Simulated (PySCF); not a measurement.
**Running PySCF on RhF4 (sextet)**

A script for RhF4 (sextet) is run as written.

Computed with PySCF 2.14.0. Level: method and basis as typed in the script.

3 further runs of the same task are left out: 3 that didn't finish. Runs told in other sessions of the task aren't counted.

### Step 1. Where the work starts

RhF4 (sextet): 5 atoms, charge 0, spin multiplicity 6.

Bond lengths: Rh1–F2 1.891 Å, Rh1–F3 1.891 Å, Rh1–F4 1.891 Å, Rh1–F5 1.891 Å. Angles: F2–Rh1–F3 109.7°, F2–Rh1–F4 109.4°, F2–Rh1–F5 109.4°, F3–Rh1–F4 109.4°, F3–Rh1–F5 109.4°, F4–Rh1–F5 109.7°.

### Step 2. The script

Contents of input.py:

```python
from pyscf import gto, scf

mol = gto.M(
    atom='Rh 0 0 0; F 1.5411 -0.0008 -1.0954; F -0.0008 1.5411 1.0954; F -1.5447 0.0044 -1.0903; F 0.0044 -1.5447 1.0903',
    basis='def2-svp',
    ecp={'Rh': 'def2-svp'},
    charge=0,
    spin=5,
    verbose=4,
)
mf = scf.UHF(mol)
mf = scf.addons.smearing_(mf, sigma=0.005, method='fermi')
mf.level_shift = 0.3
mf = mf.newton()
mf.kernel()
mf.dip_moment()
print('orbital energies (hartree):', [e[max(0, n-3):n+3].round(4) for e, n in zip(mf.mo_energy, mol.nelec)])
```

Launch:

```bash
$ OMP_NUM_THREADS=1 python input.py
```

Standard output:

```text
PySCF version 2.14.0

[INPUT] verbose = 4
[INPUT] num. atoms = 5
[INPUT] num. electrons = 53
[INPUT] charge = 0
[INPUT] spin (= nelec alpha-beta = 2S) = 5
[INPUT] symmetry False subgroup None
[INPUT] Mole.unit = angstrom
[INPUT] Symbol           X                Y                Z      unit          X                Y                Z       unit  Magmom
[INPUT]  1 Rh     0.000000000000   0.000000000000   0.000000000000 AA    0.000000000000   0.000000000000   0.000000000000 Bohr   0.0
[INPUT]  2 F      1.541100000000  -0.000800000000  -1.095400000000 AA    2.912256930567  -0.001511780900  -2.070005996849 Bohr   0.0
[INPUT]  3 F     -0.000800000000   1.541100000000   1.095400000000 AA   -0.001511780900   2.912256930567   2.070005996849 Bohr   0.0
[INPUT]  4 F     -1.544700000000   0.004400000000  -1.090300000000 AA   -2.919059944616   0.008314794948  -2.060368393613 Bohr   0.0
[INPUT]  5 F      0.004400000000  -1.544700000000   1.090300000000 AA    0.008314794948  -2.919059944616   2.060368393613 Bohr   0.0

nuclear repulsion = 254.581661592196
number of shells = 35
number of NR pGTOs = 153
number of NR cGTOs = 87
basis = def2-svp
ecp = {'Rh': 'def2-svp'}

******** <class 'pyscf.soscf.newton_ah.SecondOrderSmearingUHF'> ********
method = SecondOrderSmearingUHF
initial guess = minao
damping factor = 0
level_shift factor = 0.3
DIIS = <class 'pyscf.scf.diis.CDIIS'>
diis_start_cycle = 1
diis_space = 8
diis_damp = 0
SCF conv_tol = 1e-09
SCF conv_tol_grad = None
SCF max_cycles = 50
direct_scf = True
direct_scf_tol = 1e-13
number electrons alpha = 29  beta = 24
******** <class 'pyscf.scf.smearing.SmearingUHF'> Newton solver flags ********
SCF tol = 1e-09
conv_tol_grad = None
max. SCF cycles = 50
direct_scf = True
direct_scf_tol = 1e-13
max_cycle_inner = 12
max_stepsize = 0.05
ah_start_tol = 1e+09
ah_level_shift = 0
ah_conv_tol = 1e-12
ah_lindep = 1e-14
ah_start_cycle = 1
ah_max_cycle = 40
ah_grad_trust_region = 2.5
kf_interval = 4
kf_trust_region = 5
canonicalization = True
Set conv_tol_grad to 3.16228e-05
    sigma = 0.005  Optimized mu = -0.730009995151  entropy = 2.70175456702
Initial guess E= -506.622368988762  |g|= 0.672793
ValueError: operands could not be broadcast together with shapes (7482,) (3364,)
```

It took 2.4 s on 1 thread of Arm Neoverse N1, shared host.

### Step 3. Reading the log

The run stopped before any cycle. 

### Step 4. The mended script

input.py, as its differences from that of step 2:

```diff
@@ -1,2 +1,2 @@
-from pyscf import gto, scf
+from pyscf import gto, scf, mp
 
@@ -11,3 +11,2 @@
 mf = scf.UHF(mol)
-mf = scf.addons.smearing_(mf, sigma=0.005, method='fermi')
 mf.level_shift = 0.3
@@ -15,2 +14,3 @@
 mf.kernel()
+mp.MP2(mf).kernel()
 mf.dip_moment()
```

Launch:

```bash
$ OMP_NUM_THREADS=1 python input.py
```

The end of its log:

```text
[... earlier lines left out ...]
******** <class 'pyscf.mp.ump2.UMP2'> ********
nocc = (np.int64(29), np.int64(24)), nmo = (87, 87)
E(UMP2) = -508.119178063554  E_corr = -1.12280651987914
E(SCS-UMP2) = -508.031492890814  E_corr = -1.0351213471391
E_corr(same-spin) = -0.360284396210617
E_corr(oppo-spin) = -0.762522123668525
Dipole moment(X, Y, Z, Debye): -0.00000, -0.00000,  0.00000
orbital energies (hartree): [array([-0.6342, -0.6342, -0.6338,  0.048 ,  0.1131,  0.1135]), array([-0.6308, -0.6308, -0.6235, -0.0976, -0.0974, -0.0816])]
```

It took 7.3 s on 1 thread of Arm Neoverse N1, shared host; peak memory 0.29 GiB.

The second script also asks for another step after the SCF.

### Step 5. Outcome

| quantity | value |
| --- | --- |
| first try | stops with ValueError (operands could not be broadcast together with shapes (7482,) (3364,)) |
| edit | smearing width: 0.005 hartree → none; step after the SCF: none → mp2 |
| second try | E(SCF) = -506.996372 Eh, 3 macro-iterations, E(MP2) − E(SCF) = -1.12281 Eh, ⟨S²⟩ = 8.792, μ = 0.00 D (of the SCF density) |

**Reading.** With that edit the run ends normally. No search for the lowest state was made; open d or f shells can end in a higher solution. The sextet is typed in the script; nothing here shows that it is the ground state.
